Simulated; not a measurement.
# H4N2Sn, SMILES [NH2][Sn][NH2]: a relaxed scan of one distance

Computed with an electronic-structure code through its Python package.

Run as a notebook:

```python
import dft as az
import numpy as np

geometry_ang = [
    ("N", (-1.2989, -0.2818, -0.9962)),
    ("Sn", (0.3717, 0.8896, -0.9729)),
    ("N", (1.4016, 0.4659, 0.7287)),
    ("H", (-0.9774, -1.2254, -0.9421)),
    ("H", (-1.8659, -0.0237, -0.1474)),
    ("H", (1.6098, -0.5493, 0.7351)),
    ("H", (0.8203, 0.6567, 1.5491)),
]
h4n2sn = az.Crystal.molecule()
for symbol, xyz in geometry_ang:
    h4n2sn = h4n2sn.atom(symbol, xyz)

base = h4n2sn.calculation().basis(gaussian="def2-SVP").functional("pbe")
symbols = [site.symbol for site in h4n2sn.cartesian_sites]
pairs = [(0, 1), (0, 3), (0, 4), (1, 2), (2, 5), (2, 6)]
print("held (A)   E (eV)        ", "  ".join(f"{symbols[i]}{i}-{symbols[j]}{j}" for i, j in pairs))
for length in [1.88, 2.04, 2.2, 2.45, 2.75]:
    summary = base.relax(constraints=[az.DistanceConstraint((0, 1), at=length)], force_tolerance=0.02, max_steps=60).run().report
    xyz = np.array(summary["positions_ang"])
    print(f"{length:6.2f} {summary['free_energy_ev']:14.5f}  ", "  ".join(f"{np.linalg.norm(xyz[i] - xyz[j]):.3f}" for i, j in pairs))
```

    held (A)   E (eV)         N0-Sn1  N0-H3  N0-H4  Sn1-N2  N2-H5  N2-H6
    DeckWarning: relax.constraints: the input's atoms, or those drawn, lie off the distances that are held; a relaxation that starts there is brought onto them ahead of its first SCF, by positions alone, an atom by 8.02e-2 Å at the most. With the symmetry [...]
      1.88    -8870.74283   1.880  1.026  1.024  2.064  1.023  1.025
      2.04    -8871.09997   2.040  1.024  1.023  2.061  1.023  1.024
      2.20    -8870.99103   2.200  1.028  1.027  2.059  1.024  1.025
      2.45    -8870.51709   2.450  1.036  1.036  2.052  1.025  1.024
      2.75    -8869.86346   2.750  1.042  1.042  2.033  1.030  1.024

What to keep in mind:
- Total energies depend on the basis set; only differences at equal settings carry meaning.
- Warnings are shown shortened and without file and line.
- The energies are electronic: no zero-point or thermal terms, and the basis set is short of its limit.
- def2 sets replace the cores of elements past krypton by effective core potentials.
- Timing: 3.3 min on 1 thread of Arm Neoverse V2 (shared host), peak memory 0.23 GiB.
